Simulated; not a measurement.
# Tl2Ge: one candidate structure

Where does Tl2Ge go from the start given, AlB2 type (P6/mmm, No. 191)?


Computed with an electronic-structure code (DFT PBE, scalar-relativistic, plane waves, PAW, unless a step's input says otherwise).

## Step 1: Starting point

The structure is hexagonal, space group P6/mmm (No. 191). The conventional cell has a = 4.238 Å, b = 4.238 Å, c = 4.576 Å, α = 90.00°, β = 90.00°, γ = 120.00°. Around Tl (site symmetry -6m2) lie 3 Tl at 2.45 Å. Around Ge (site symmetry 6/mmm) lie 12 Tl at 3.35 Å.

As a file:

```
CELL_PARAMETERS angstrom
4.23823 0.00000 0.00000
-2.11912 3.67042 0.00000
0.00000 0.00000 4.57617
ATOMIC_POSITIONS crystal
Tl 0.33333 0.66667 0.50000
Tl 0.66667 0.33333 0.50000
Ge 0.00000 0.00000 0.00000
```

This is candidate A: AlB2 type (P6/mmm, No. 191).

## Step 2: Probe: one point at the start (candidate A)

Contents of input.yaml:

```yaml
crystal:
  lattice:
    - [4.2382334629, 0.0, 0.0]
    - [-2.1191167314, 3.670417846, 0.0]
    - [0.0, 0.0, 4.5761656991]
  atoms:
    - { symbol: Tl, position: [0.3333333333, 0.6666666667, 0.5] }
    - { symbol: Tl, position: [0.6666666667, 0.3333333333, 0.5] }
    - { symbol: Ge, position: [0.0, 0.0, 0.0] }
basis:
  ecutwfc: 420
kpoints:
  mp_grid: { grid: [6, 6, 4] }
hamiltonian:
  xc: pbe
scf:
  occupations: { method: gaussian, width: 0.1 }
  lower_state_search: "off"
output:
  forces: true
  stress: true
  eigenvalues: true
```

Started as:

```sh
> dft run input.yaml --threads 1 --pin off --max-ram 2560MiB --backend cpu --events-out ev --progress --plain --runs-dir out
```

The program printed, shortened:

```text
Warning: RAYON_NUM_THREADS=1 ignored (pool sized by the plan → 1); use --threads N
[...]
Pseudopotentials: kind: paw
Pseudopotential: Tl, paw, valence charge 13, recommended cutoff 420 eV (normal), Tl.paw
Pseudopotential: Ge, paw, valence charge 14, recommended cutoff 420 eV (normal), Ge.paw
Functional definition: PBE
[...]
Crystal: 3 atoms, lattice volume = 71.187 Å³
Basis set: ecut = 420 eV, 1389 PW (Γ), exchange–correlation on 60×60×64 points (8 copies of the dense FFT grid, shifted against one another)
Bands: 24, of which v1, the nominal top of the filled ones, is band 20 counted from 1 (19 counted from 0)
Symmetry: 24 space group operations
Space group: P6/mmm (ITA 191), of the structure as read, at distance tolerance 4.1e-5 Å
k-points: 21 of 144
[...]
SCF iter   1: F=—  HF=-27178.806791 eV  |F-HF|=—  |Δ(HF+E_count)|=         —  Δρ=2.60e-3  dr2=6.95e-3  ethr=1.77e-3  ⟨swp⟩=6.1  Hψ=2436  notcnv=0
[...]
SCF iter   7: F=-27178.805056 eV  HF=-27178.805056 eV  |F-HF|=1.14e-8  |Δ(HF+E_count)|=   3.48e-7  Δρ=6.43e-6  dr2=2.58e-8  ethr=2.50e-10  ⟨swp⟩=6.0  Hψ=2190  notcnv=0
[...]
SCF converged after 7 iterations
Free energy (F): -27178.805056 eV
[...]
E sigma→0 (E₀):  -27178.799636 eV
Entropy (-TS):   -0.010839 eV (-3.613 meV/atom)
Fermi energy:    11.781492 eV
[...]
--- Forces (eV/Å), atoms counted from 1 ---
  atom   1  Tl     0.00000000     0.00000000     0.00000000
  atom   2  Tl    -0.00000000    -0.00000000     0.00000000
  atom   3  Ge     0.00000000     0.00000000     0.00000000
[...]
--- Stress (GPa, compression-positive) ---
       43.248046       0.000000       0.000000
        0.000000      43.248046       0.000000
        0.000000       0.000000      -1.299823
  P = ⅓ Tr σ = 28.3988 GPa (283.988 kbar)
--- Band table (eV; the first three rows and the last of 21) ---
  k-point 0: bands = ["-13.3077", "-13.3077", "-13.3066", "-13.3066", "-13.3062", "-2.4622", "-1.6404", "-1.6404", "-1.3721", "-1.3721", "-0.8267", "-0.8267", "0.0518", "0.0518", "0.0586", "0.2067", "5.8292", "8.6209", "12.5004", "12.5004", "13.4647", "13.4647", "13.6168", "15.6402"]
[...]
```

Wall time 3.1 s (1 thread of Arm Neoverse V1, shared host); peak memory 0.33 GiB.

Read-out: pressure 28.4 GPa, largest force 0.00 eV/Å, gap on this mesh none (metal). Stress or forces are large, so a loose relaxation on a coarse mesh comes first.

## Step 3: A loose first relaxation (candidate A)

Edit input.yaml of step 2 so:

```diff
@@ -22 +22,6 @@
   eigenvalues: true
+relax:
+  adjacent_minimum: "off"
+  f_tol: 0.04
+  max_steps: 70
+  cell: { stress_tol: 0.4 }
```

Started as:

```sh
> dft run input.yaml --threads 1 --pin off --max-ram 2560MiB --backend cpu --events-out ev --progress --plain --runs-dir out
```

The program printed:

```text
Warning: RAYON_NUM_THREADS=1 ignored (pool sized by the plan → 1); use --threads N
Engine: dft, aarch64-unknown-linux-gnu
[... 4 set-up lines as earlier in the session ...]
  parameter kappa = 0.804
  parameter beta = 0.06672455060314922
  exchange = pbe_x(kappa = kappa, mu = beta*pi^2/3)
  correlation = pbe_c(beta = beta)
Crystal: 3 atoms, lattice volume = 71.187 Å³
Basis set: ecut = 420 eV, 1389 PW (Γ), exchange–correlation on 60×60×64 points (8 copies of the dense FFT grid, shifted against one another)
Bands: 24, of which v1, the nominal top of the filled ones, is band 20 counted from 1 (19 counted from 0)
[... 2 set-up lines as earlier in the session ...]
k-points: 21 of 144
Non-local potential: Tl, projectors of the file, l = 0: 2, l = 1: 2, l = 2: 2, l = 3: 1
Non-local potential: Ge, projectors of the file, l = 0: 2, l = 1: 2, l = 2: 3, l = 3: 1
PAW form: soft (Blöchl's): semilocal exchange-correlation on the pseudo side does not see the compensation charge
PAW one-centre angular grid: Tl, 590 points (default); XC on 64 Gauss nodes
PAW one-centre angular grid: Ge, 590 points (default); XC on 64 Gauss nodes
Initial density: superposition of atomic densities (neutral atoms: chi_scale 0, normalization atom), corrected by the library's trained network
Initial wavefunctions: pseudopotential atomic-orbital guess
Functional: x = pbe(κ = 0.804, μ = 0.2195149727645171), c = pbe(β = 0.06672455060314922)
SCF iter   1: F=—  HF=-27178.806790 eV  |F-HF|=—  |Δ(HF+E_count)|=         —  Δρ=2.60e-3  dr2=6.95e-3  ethr=1.77e-3  ⟨swp⟩=6.1  Hψ=2438  notcnv=0
preconditioner: auto → Kerker (q_TF=auto, 2.478 Å⁻¹)  [metal: Δε(μ)=0.035 eV  Ē_g=16.564 eV  σ=0.100 eV  W_gap=0.19  n_scr=20 (ndim 8)  ℏωp=27.8 eV  f_vac=0.000  D(μ)=2.09/eV (n_scr^D=20)]
SCF iter   2: F=—  HF=-27178.805883 eV  |F-HF|=—  |Δ(HF+E_count)|=   9.07e-4  Δρ=1.73e-3  dr2=3.73e-3  ethr=1.74e-5  ⟨swp⟩=1.4  Hψ=684  notcnv=0
SCF iter   3: F=—  HF=-27178.805419 eV  |F-HF|=—  |Δ(HF+E_count)|=   4.64e-4  Δρ=7.98e-4  dr2=5.39e-4  ethr=9.32e-6  ⟨swp⟩=2.0  Hψ=913  notcnv=0
SCF iter   4: F=—  HF=-27178.805055 eV  |F-HF|=—  |Δ(HF+E_count)|=   3.64e-4  Δρ=4.08e-4  dr2=1.77e-4  ethr=1.35e-6  ⟨swp⟩=2.0  Hψ=897  notcnv=0
SCF iter   5: F=—  HF=-27178.805071 eV  |F-HF|=—  |Δ(HF+E_count)|=   1.54e-5  Δρ=1.90e-4  dr2=1.70e-5  ethr=4.43e-7  ⟨swp⟩=2.0  Hψ=914  notcnv=0
SCF iter   6: F=—  HF=-27178.805056 eV  |F-HF|=—  |Δ(HF+E_count)|=   1.51e-5  Δρ=2.80e-5  dr2=5.57e-7  ethr=4.24e-8  ⟨swp⟩=2.0  Hψ=914  notcnv=0
SCF iter   7: F=-27178.805056 eV  HF=-27178.805056 eV  |F-HF|=1.14e-8  |Δ(HF+E_count)|=   3.48e-7  Δρ=6.42e-6  dr2=2.58e-8  ethr=2.50e-10  ⟨swp⟩=6.0  Hψ=2182  notcnv=0
SCF 1 converged in 7 iterations: F = -27178.805056 eV  dr2 = 2.58e-8
relax step   1: F+E_penalty+E_count = -27178.80505615 eV  Δ(F+E_penalty+E_count) = +0.000e0 eV  max|allowed force component| = 3.947e-16 eV/Å  Δτ_max = 0.0000 Å  P = +28.399 GPa  Ω = 71.187 Å³  (7 SCF iters, dr2 threshold 1.00e-7 eV, accepted)
Crystal: 3 atoms, lattice volume = 78.077 Å³
Basis set: ecut = 420 eV, 1509 PW (Γ), exchange–correlation on 60×60×64 points (8 copies of the dense FFT grid, shifted against one another)
Initial density: handed on by an earlier stage of this run
Initial wavefunctions: those handed on with the density
iter 1 solved again at ethr=2.52e-5 eV; its pass at ethr=3.10e-3 eV (dr2=1.01e-2 eV) is discarded
SCF iter   1: F=—  HF=-27180.237575 eV  |F-HF|=—  |Δ(HF+E_count)|=         —  Δρ=3.73e-3  dr2=1.02e-2  ethr=2.52e-5  ⟨swp⟩=1.7  Hψ=3197  notcnv=0
preconditioner: auto → Kerker (q_TF=auto, 2.441 Å⁻¹)  [metal: Δε(μ)=0.074 eV  Ē_g=16.127 eV  σ=0.100 eV  W_gap=0.40  n_scr=20 (ndim 8)  ℏωp=26.6 eV  f_vac=0.000  D(μ)=1.76/eV (n_scr^D=8)]
SCF iter   2: F=—  HF=-27180.237001 eV  |F-HF|=—  |Δ(HF+E_count)|=   5.75e-4  Δρ=2.32e-3  dr2=4.59e-3  ethr=2.52e-5  ⟨swp⟩=1.0  Hψ=504  notcnv=0
SCF iter   3: F=—  HF=-27180.236544 eV  |F-HF|=—  |Δ(HF+E_count)|=   4.57e-4  Δρ=4.75e-4  dr2=3.49e-4  ethr=1.15e-5  ⟨swp⟩=2.0  Hψ=911  notcnv=0
SCF iter   4: F=—  HF=-27180.236425 eV  |F-HF|=—  |Δ(HF+E_count)|=   1.19e-4  Δρ=2.76e-4  dr2=1.12e-4  ethr=8.72e-7  ⟨swp⟩=2.0  Hψ=914  notcnv=0
SCF iter   5: F=—  HF=-27180.236404 eV  |F-HF|=—  |Δ(HF+E_count)|=   2.11e-5  Δρ=1.05e-4  dr2=1.90e-5  ethr=2.79e-7  ⟨swp⟩=2.3  Hψ=712  notcnv=0
SCF iter   6: F=—  HF=-27180.236405 eV  |F-HF|=—  |Δ(HF+E_count)|=   9.14e-7  Δρ=3.27e-5  dr2=1.05e-6  ethr=4.76e-8  ⟨swp⟩=2.6  Hψ=793  notcnv=0
SCF iter   7: F=-27180.236405 eV  HF=-27180.236405 eV  |F-HF|=1.49e-8  |Δ(HF+E_count)|=   3.59e-7  Δρ=6.55e-6  dr2=2.40e-8  ethr=7.50e-10  ⟨swp⟩=6.0  Hψ=2237  notcnv=0
SCF 2 converged in 7 iterations: F = -27180.236405 eV  dr2 = 2.40e-8
relax step   2: F+E_penalty+E_count = -27180.23640492 eV  Δ(F+E_penalty+E_count) = -1.431e0 eV  max|allowed force component| = 2.220e-16 eV/Å  Δτ_max = 0.0000 Å  P = +13.924 GPa  Ω = 78.077 Å³  energy of the carried Pulay correction = -3.129e-3 eV  (7 SCF iters, dr2 threshold 3.00e-7 eV, accepted)
Crystal: 3 atoms, lattice volume = 83.121 Å³
Basis set: ecut = 420 eV, 1629 PW (Γ), exchange–correlation on 60×60×64 points (8 copies of the dense FFT grid, shifted against one another)
iter 1 solved again at ethr=3.20e-5 eV; its pass at ethr=3.10e-3 eV (dr2=1.28e-2 eV) is discarded
SCF iter   1: F=—  HF=-27181.057644 eV  |F-HF|=—  |Δ(HF+E_count)|=         —  Δρ=4.39e-3  dr2=1.28e-2  ethr=3.20e-5  ⟨swp⟩=2.2  Hψ=3252  notcnv=0
preconditioner: auto → Resta (q_TF=auto, 2.415 Å⁻¹)  ε∞=3.7  [insulator: Δε(μ)=0.188 eV  Ē_g=15.791 eV  σ=0.100 eV  W_gap=0.78  n_scr=20 (ndim 8)  ℏωp=25.8 eV  f_vac=0.000  D(μ)=0.88/eV (n_scr^D=0)  ε∞_Penn≈3.7]
SCF iter   2: F=—  HF=-27181.056388 eV  |F-HF|=—  |Δ(HF+E_count)|=   1.26e-3  Δρ=2.56e-3  dr2=3.97e-3  ethr=3.20e-5  ⟨swp⟩=2.4  Hψ=808  notcnv=0
SCF iter   3: F=—  HF=-27181.056577 eV  |F-HF|=—  |Δ(HF+E_count)|=   1.89e-4  Δρ=3.49e-4  dr2=1.19e-4  ethr=9.94e-6  ⟨swp⟩=2.0  Hψ=595  notcnv=0
SCF iter   4: F=—  HF=-27181.056594 eV  |F-HF|=—  |Δ(HF+E_count)|=   1.71e-5  Δρ=9.91e-5  dr2=8.85e-6  ethr=2.96e-7  ⟨swp⟩=2.1  Hψ=813  notcnv=0
SCF iter   5: F=—  HF=-27181.056602 eV  |F-HF|=—  |Δ(HF+E_count)|=   8.03e-6  Δρ=4.88e-5  dr2=1.68e-6  ethr=2.21e-8  ⟨swp⟩=2.0  Hψ=921  notcnv=0
SCF iter   6: F=-27181.056601 eV  HF=-27181.056601 eV  |F-HF|=8.93e-8  |Δ(HF+E_count)|=   1.67e-6  Δρ=1.18e-5  dr2=1.18e-7  ethr=7.50e-10  ⟨swp⟩=3.0  Hψ=2073  notcnv=0
SCF 3 converged in 6 iterations: F = -27181.056601 eV  dr2 = 1.18e-7
relax step   3: F+E_penalty+E_count = -27181.05660065 eV  Δ(F+E_penalty+E_count) = -8.202e-1 eV  max|allowed force component| = 2.467e-17 eV/Å  Δτ_max = 0.0000 Å  P = +6.949 GPa  Ω = 83.121 Å³  energy of the carried Pulay correction = -5.425e-3 eV  (6 SCF iters, dr2 threshold 3.00e-7 eV, accepted)
[... from here on, the SCF cycles and remarks between the steps are left out ...]
relax step   4: F+E_penalty+E_count = -27181.52574068 eV  Δ(F+E_penalty+E_count) = -4.691e-1 eV  max|allowed force component| = 1.049e-16 eV/Å  Δτ_max = 0.0000 Å  P = +2.629 GPa  Ω = 86.134 Å³  energy of the carried Pulay correction = -6.945e-3 eV  (7 SCF iters, dr2 threshold 3.00e-7 eV, accepted)
relax step   5: F+E_penalty+E_count = -27181.78595380 eV  Δ(F+E_penalty+E_count) = -2.602e-1 eV  max|allowed force component| = 6.785e-17 eV/Å  Δτ_max = 0.0000 Å  P = +0.610 GPa  Ω = 86.234 Å³  energy of the carried Pulay correction = -7.323e-3 eV  (7 SCF iters, dr2 threshold 3.00e-7 eV, accepted)
relax step   6: F+E_penalty+E_count = -27181.95634278 eV  Δ(F+E_penalty+E_count) = -1.704e-1 eV  max|allowed force component| = 6.476e-17 eV/Å  Δτ_max = 0.0000 Å  P = -0.217 GPa  Ω = 84.301 Å³  energy of the carried Pulay correction = -6.896e-3 eV  (5 SCF iters, dr2 threshold 3.00e-7 eV, accepted)
relax step   7: F+E_penalty+E_count = -27182.07862342 eV  Δ(F+E_penalty+E_count) = -1.223e-1 eV  max|allowed force component| = 1.573e-16 eV/Å  Δτ_max = 0.0000 Å  P = -0.382 GPa  Ω = 81.313 Å³  energy of the carried Pulay correction = -6.007e-3 eV  (6 SCF iters, dr2 threshold 3.00e-7 eV, accepted)
relax step   8: F+E_penalty+E_count = -27182.12843853 eV  Δ(F+E_penalty+E_count) = -4.982e-2 eV  max|allowed force component| = 2.467e-17 eV/Å  Δτ_max = 0.0000 Å  P = +0.092 GPa  Ω = 77.830 Å³  energy of the carried Pulay correction = -4.859e-3 eV  (6 SCF iters, dr2 threshold 3.00e-7 eV, accepted)
relax step   9: F+E_penalty+E_count = -27182.12899868 eV  Δ(F+E_penalty+E_count) = -5.601e-4 eV  max|allowed force component| = 7.556e-17 eV/Å  Δτ_max = 0.0000 Å  P = -0.138 GPa  Ω = 78.585 Å³  energy of the carried Pulay correction = -5.115e-3 eV  (4 SCF iters, dr2 threshold 3.00e-7 eV, accepted)
relax step  10: F+E_penalty+E_count = -27182.12987949 eV  Δ(F+E_penalty+E_count) = -8.808e-4 eV  max|allowed force component| = 6.014e-17 eV/Å  Δτ_max = 0.0000 Å  P = +0.018 GPa  Ω = 78.191 Å³  energy of the carried Pulay correction = -4.976e-3 eV  (4 SCF iters, dr2 threshold 3.00e-7 eV, accepted)
relax step  11: F+E_penalty+E_count = -27182.29594880 eV  Δ(F+E_penalty+E_count) = -1.661e-1 eV  max|allowed force component| = 5.011e-17 eV/Å  Δτ_max = 0.0000 Å  P = +3.232 GPa  Ω = 78.191 Å³  stress off target by 4.75e0 GPa  SCF on the basis re-selected at this cell (its energy is not comparable with the rows above)  (7 SCF iters)
relax step  12: F+E_penalty+E_count = -27182.38864048 eV  Δ(F+E_penalty+E_count) = -9.269e-2 eV  max|allowed force component| = 6.168e-17 eV/Å  Δτ_max = 0.0000 Å  P = +0.768 GPa  Ω = 82.759 Å³  energy of the carried Pulay correction = -1.313e-3 eV  (6 SCF iters, dr2 threshold 3.00e-7 eV, accepted)
relax step  13: F+E_penalty+E_count = -27182.43905776 eV  Δ(F+E_penalty+E_count) = -5.042e-2 eV  max|allowed force component| = 2.621e-17 eV/Å  Δτ_max = 0.0000 Å  P = -0.021 GPa  Ω = 84.940 Å³  energy of the carried Pulay correction = -1.998e-3 eV  (6 SCF iters, dr2 threshold 3.00e-7 eV, accepted)
relax step  14: F+E_penalty+E_count = -27182.50150303 eV  Δ(F+E_penalty+E_count) = -6.245e-2 eV  max|allowed force component| = 4.626e-17 eV/Å  Δτ_max = 0.0000 Å  P = +0.168 GPa  Ω = 84.705 Å³  energy of the carried Pulay correction = -1.899e-3 eV  (6 SCF iters, dr2 threshold 3.00e-7 eV, accepted)
relax step  15: F+E_penalty+E_count = -27182.48517693 eV  Δ(F+E_penalty+E_count) = +1.633e-2 eV  max|allowed force component| = 5.551e-17 eV/Å  Δτ_max = 0.0000 Å  P = +0.676 GPa  Ω = 84.706 Å³  energy of the carried Pulay correction = -1.864e-3 eV  (7 SCF iters, dr2 threshold 3.00e-7 eV, rejected (line search))
relax step  16: F+E_penalty+E_count = -27182.51557325 eV  Δ(F+E_penalty+E_count) = -1.407e-2 eV  max|allowed force component| = 3.701e-17 eV/Å  Δτ_max = 0.0000 Å  P = -0.099 GPa  Ω = 85.476 Å³  energy of the carried Pulay correction = -2.144e-3 eV  (8 SCF iters, accepted)
relax step  17: F+E_penalty+E_count = -27182.51661583 eV  Δ(F+E_penalty+E_count) = -1.043e-3 eV  max|allowed force component| = 5.705e-17 eV/Å  Δτ_max = 0.0000 Å  P = -0.044 GPa  Ω = 85.373 Å³  energy of the carried Pulay correction = -2.107e-3 eV  (6 SCF iters, dr2 threshold 3.00e-7 eV, accepted)
Basis set: ecut = 420 eV, 1679 PW (Γ), exchange–correlation on 80×80×48 points (8 copies of the dense FFT grid, shifted against one another)
iter 1 solved again at ethr=2.25e-7 eV; its pass at ethr=3.10e-3 eV (dr2=8.99e-5 eV) is discarded
SCF iter   1: F=—  HF=-27182.496738 eV  |F-HF|=—  |Δ(HF+E_count)|=         —  Δρ=1.90e-3  dr2=8.02e-5  ethr=2.25e-7  ⟨swp⟩=3.0  Hψ=3499  notcnv=0
preconditioner: auto → Kerker (q_TF=auto, 2.404 Å⁻¹)  [metal: Δε(μ)=0.136 eV  Ē_g=15.471 eV  σ=0.100 eV  W_gap=0.48  n_scr=14 (ndim 8)  ℏωp=25.4 eV  f_vac=0.000  D(μ)=2.46/eV (n_scr^D=14)]
SCF iter   2: F=—  HF=-27182.514541 eV  |F-HF|=—  |Δ(HF+E_count)|=   1.78e-2  Δρ=9.68e-4  dr2=2.07e-5  ethr=2.01e-7  ⟨swp⟩=2.0  Hψ=934  notcnv=0
SCF iter   3: F=—  HF=-27182.520403 eV  |F-HF|=—  |Δ(HF+E_count)|=   5.86e-3  Δρ=1.78e-4  dr2=1.02e-6  ethr=5.17e-8  ⟨swp⟩=2.0  Hψ=934  notcnv=0
SCF iter   4: F=—  HF=-27182.520610 eV  |F-HF|=—  |Δ(HF+E_count)|=   2.08e-4  Δρ=1.41e-5  dr2=1.82e-7  ethr=2.54e-9  ⟨swp⟩=2.0  Hψ=930  notcnv=0
SCF iter   5: F=—  HF=-27182.520610 eV  |F-HF|=—  |Δ(HF+E_count)|=   9.05e-8  Δρ=5.60e-6  dr2=4.41e-8  ethr=4.55e-10  ⟨swp⟩=2.7  Hψ=907  notcnv=0
SCF iter   6: F=—  HF=-27182.520610 eV  |F-HF|=—  |Δ(HF+E_count)|=   1.26e-9  Δρ=2.72e-6  dr2=1.04e-8  ethr=1.10e-10  ⟨swp⟩=1.3  Hψ=617  notcnv=0
SCF iter   7: F=-27182.520610 eV  HF=-27182.520610 eV  |F-HF|=1.64e-10  |Δ(HF+E_count)|=   2.28e-9  Δρ=8.24e-7  dr2=9.17e-10  ethr=4.80e-12  ⟨swp⟩=2.5  Hψ=1831  notcnv=0
SCF 18 converged in 7 iterations: F = -27182.520610 eV  dr2 = 9.17e-10
relax step  18: F+E_penalty+E_count = -27182.52061026 eV  Δ(F+E_penalty+E_count) = -3.994e-3 eV  max|allowed force component| = 5.860e-17 eV/Å  Δτ_max = 0.0000 Å  P = +0.012 GPa  Ω = 85.373 Å³  stress off target by 1.49e-1 GPa  SCF on the basis re-selected at this cell (its energy is not comparable with the rows above)  (7 SCF iters)
basis re-selected at this cell: Δ(F+E_penalty+E_count) = -3.994e-3 eV, ΔP = +0.056 GPa vs the last step (what re-selecting the basis moved, of the pressure what is left beyond the Pulay correction that the steps carried, after the strain that the cell walked since its last selection, with what the two solves' SCF thresholds leave and, on support functions, any second-order correction that the steps lacked; it is no measure of the basis error at this ecutwfc). The dense FFT grid was sized anew with the basis: this SCF ran on 40×40×24 points, the steps before it on 36×36×24, so part of this shift can come from that change (see relax.cell in the input reference). This SCF's stress stands 1.49e-1 GPa from its target on what of the cell is left free (relax.cell.stress_tol is 4.00e-1 GPa) and its largest allowed force component is 5.86e-17 eV/Å (relax.f_tol is 4.00e-2 eV/Å): within both
SCF converged after 7 iterations
Free energy (F): -27182.520610 eV
Harris-Foulkes:  -27182.520610 eV  (|F-HF|=1.64e-10)
Internal energy: -27182.508309 eV  (E = F + TS)
E sigma→0 (E₀):  -27182.514459 eV
Entropy (-TS):   -0.012302 eV (-4.101 meV/atom)
Fermi energy:    9.030602 eV
--- Per-component energies (eV) ---
  E_band       = -161.634222
  E_kinetic    = 774.755665
  E_local      = -4219.987055  (includes V_loc(G=0)·N_el)
  E_nonlocal   = 1047.935125
  E_hartree    = 1715.767819
  E_xc         = -535.834444
  E_vxc        = -347.034200  (∫ρ·V_xc dr)
  E_paw        = -22342.866825  (= ΣΔE_a)
  E_vpaw       = -848.840495  (= ΣTr[D̂ρ^β])
  E_aug_tail   = 0.000362  (compensation charges beyond the density's cutoff)
  E_ewald      = -3622.278955
  E_smearing   = -0.012302  (= −TS)
  E_closure    = 0.000000  (closes the sum)
  Σ components = -27182.520610   (vs F -27182.520610, Δ=0.00e0)
--- Forces (eV/Å), atoms counted from 1 ---
  atom   1  Tl    -0.00000000    -0.00000000     0.00000000
  atom   2  Tl     0.00000000     0.00000000     0.00000000
  atom   3  Ge     0.00000000     0.00000000     0.00000000
  max |Σ_I F_I| component: 1.85e-17 eV/Å
--- Stress (GPa, compression-positive) ---
        0.091968      -0.000000       0.000000
       -0.000000       0.091968       0.000000
        0.000000       0.000000      -0.149024
  P = ⅓ Tr σ = 0.0116 GPa (0.116 kbar)
--- Band table (eV; the first three rows and the last of 21) ---
  k-point 0: bands = ["-16.0388", "-15.9764", "-15.9764", "-15.9640", "-15.9640", "-3.0768", "-2.9211", "-2.4636", "-2.4636", "-2.3112", "-2.3112", "-2.1106", "-2.1106", "-1.9749", "-1.9749", "-1.3353", "2.2665", "4.2282", "7.2980", "7.2980", "8.0533", "8.0533", "14.3221", "16.5172"]
  k-point 1: bands = ["-16.0015", "-15.9886", "-15.9886", "-15.9628", "-15.9628", "-2.5730", "-2.4521", "-2.4521", "-2.3806", "-2.3806", "-2.2838", "-2.2838", "-2.2756", "-2.1953", "-2.1953", "-0.2735", "3.0607", "5.1485", "8.2535", "8.2535", "9.2670", "9.2670", "9.3251", "13.2153"]
  k-point 2: bands = ["-16.0008", "-16.0008", "-15.9642", "-15.9615", "-15.9615", "-2.6790", "-2.6790", "-2.4438", "-2.4438", "-2.3860", "-2.3860", "-2.2138", "-2.2138", "-2.1395", "-1.6134", "2.1903", "3.4201", "7.5825", "7.7916", "7.7939", "10.0435", "10.0435", "10.1036", "11.2454"]
  k-point 20: bands = ["-16.0009", "-16.0009", "-15.9642", "-15.9614", "-15.9614", "-2.7500", "-2.5829", "-2.5710", "-2.5710", "-2.3972", "-2.3759", "-2.3759", "-1.9915", "-1.7727", "-1.7727", "2.5909", "5.1332", "5.1332", "5.8296", "7.3703", "7.3703", "11.6051", "11.6051", "11.8460"]
--- Relaxed structure (16 steps of the walk, 15 accepted, 2 SCFs on fresh bases) ---
  F+E_penalty+E_count = -27182.52061026 eV   max|allowed force component| = 5.860e-17 eV/Å   (the final SCF, on the basis selected at the relaxed cell)
  cell:  # Å, volume = 85.3726 Å³
    - [5.688823889616647, -3.874783530169724e-11, 0.0]
    - [-2.8444119447747673, 4.926666006083192, 0.0]
    - [0.0, 0.0, 3.0460899308457408]
  atoms:
    - { symbol: Tl, position: [0.33333333333333326, 0.6666666666666666, 0.49999999999999994] }
    - { symbol: Tl, position: [0.6666666666666665, 0.33333333333333337, 0.49999999999999994] }
    - { symbol: Ge, position: [3.218152649631932e-34, 1.5449994968173329e-34, 0.0] }
```

Wall time 53 s (1 thread of Arm Neoverse V1, shared host); peak memory 0.37 GiB.

The steps of the relaxation:

| step | energy from step 1 (eV/cell) | largest force component (eV/Å) | pressure (GPa) | volume (Å³) |
| --- | --- | --- | --- | --- |
| 1 | 0.0000 | 0.0000 | 28.40 | 71.19 |
| 2 | -1.4313 | 0.0000 | 13.92 | 78.08 |
| 3 | -2.2515 | 0.0000 | 6.95 | 83.12 |
| 4 | -2.7207 | 0.0000 | 2.63 | 86.13 |
| 5 | -2.9809 | 0.0000 | 0.61 | 86.23 |
| 6 | -3.1513 | 0.0000 | -0.22 | 84.30 |
| 7 | -3.2736 | 0.0000 | -0.38 | 81.31 |
| 8 | -3.3234 | 0.0000 | 0.09 | 77.83 |
| 9 | -3.3239 | 0.0000 | -0.14 | 78.58 |
| 10 | -3.3248 | 0.0000 | 0.02 | 78.19 |
| 11 | -3.4909 | 0.0000 | 3.23 | 78.19 |
| 12 | -3.5836 | 0.0000 | 0.77 | 82.76 |
| 13 | -3.6340 | 0.0000 | -0.02 | 84.94 |
| 14 | -3.6964 | 0.0000 | 0.17 | 84.71 |
| 15 | -3.6801 | 0.0000 | 0.68 | 84.71 |
| 16 | -3.7105 | 0.0000 | -0.10 | 85.48 |
| 17 | -3.7116 | 0.0000 | -0.04 | 85.37 |
| 18 | -3.7156 | 0.0000 | 0.01 | 85.37 |

Step 1 is the start. Steps 11, 18 each repeat the geometry before them on a plane-wave basis chosen anew, so the energy can jump there without any move. Step 15 was tried and not accepted.

|  | before | after | change |
| --- | --- | --- | --- |
| a (Å) | 4.238 | 5.689 | +34.2 % |
| b (Å) | 4.238 | 5.689 | +34.2 % |
| c (Å) | 4.576 | 3.046 | -33.4 % |
| volume (Å³/atom) | 23.73 | 28.46 | +19.9 % |
| shortest distance (Å) | 2.447 | 3.046 | +24.5 % |
| space group (0.01 Å) | P6/mmm | P6/mmm | same |

The run keeps the 24 symmetry operations of the start, so it could not have lowered the symmetry.

(Continued in part 2 of 2.)
